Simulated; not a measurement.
# YCrO4 (scheelite): the cost of one run

Program: an electronic-structure code. Level of theory: DFT PBE+U, scalar-relativistic, plane waves, PAW. These are calculated values, not measurements.

## Step 1: The structure to begin with

It takes space group I4_1/a (No. 88, tetragonal). The conventional cell has a = 5.000 Å, b = 5.000 Å, c = 11.260 Å, α = 90.00°, β = 90.00°, γ = 90.00°. Y (site symmetry -4) is surrounded by 8 O at 2.32 to 2.40 Å. Around Cr (site symmetry -4) lie 4 O at 1.72 Å. O (site symmetry 1) has 1 Cr at 1.72 Å and 2 Y at 2.32 to 2.40 Å as nearest neighbours.

As a file:

```
Y Cr O
1.0
    -2.50000    2.50000    5.63000
     2.50000   -2.50000    5.63000
     2.50000    2.50000   -5.63000
Y Cr O
2 2 8
Direct
  0.87500 0.62500 0.25000
  0.12500 0.37500 0.75000
  0.37500 0.12500 0.25000
  0.62500 0.87500 0.75000
  0.14450 0.29740 0.35190
  0.85550 0.70260 0.64810
  0.79740 0.94550 0.15290
  0.20260 0.05450 0.84710
  0.44550 0.79260 0.14810
  0.55450 0.20740 0.85190
  0.29260 0.64450 0.34710
  0.70740 0.35550 0.65290
```

## Step 2: Cell and atoms relaxed at 0 GPa

Contents of input.yaml:

```yaml
crystal:
  lattice:
    - [-2.5, 2.5, 5.63]
    - [2.5, -2.5, 5.63]
    - [2.5, 2.5, -5.63]
  atoms:
    - { symbol: "Y", position: [0.875, 0.625, 0.25] }
    - { symbol: "Y", position: [0.125, 0.375, 0.75] }
    - { symbol: Cr, position: [0.375, 0.125, 0.25], spin: 1.0 }
    - { symbol: Cr, position: [0.625, 0.875, 0.75], spin: -1.0 }
    - { symbol: O, position: [0.1445, 0.2974, 0.3519] }
    - { symbol: O, position: [0.8555, 0.7026, 0.6481] }
    - { symbol: O, position: [0.7974, 0.9455, 0.1529] }
    - { symbol: O, position: [0.2026, 0.0545, 0.8471] }
    - { symbol: O, position: [0.4455, 0.7926, 0.1481] }
    - { symbol: O, position: [0.5545, 0.2074, 0.8519] }
    - { symbol: O, position: [0.2926, 0.6445, 0.3471] }
    - { symbol: O, position: [0.7074, 0.3555, 0.6529] }
magnetization:
  spin_polarized: true
scf:
  occupations: { method: gaussian, width: 0.02 }
output:
  forces: true
  stress: true
  eigenvalues: true
  populations: true
  write_density: true
  write_potential: true
  elf: true
  volumetric_format: npy
hamiltonian:
  xc: pbe
  hubbard: { sites: [{ species: Cr, l: d, u_eff: 3.7 }] }
basis:
  ecutwfc: 520
kpoints:
  mp_grid: { grid: [5, 5, 5] }
relax:
  f_tol: 0.005
  max_steps: 60
  cell: { stress_tol: 0.03, p_target: 0 }
```

The run is started by

```bash
dft run input.yaml --threads 4 --pin off --max-ram 10240MiB --backend cpu --events-out ev --progress --plain --runs-dir out
```

Q: Estimate wall time and peak memory on 4 threads of Intel Xeon at 2.70GHz, shared host.

About 6.3 min, with a peak of 2.6 GiB.
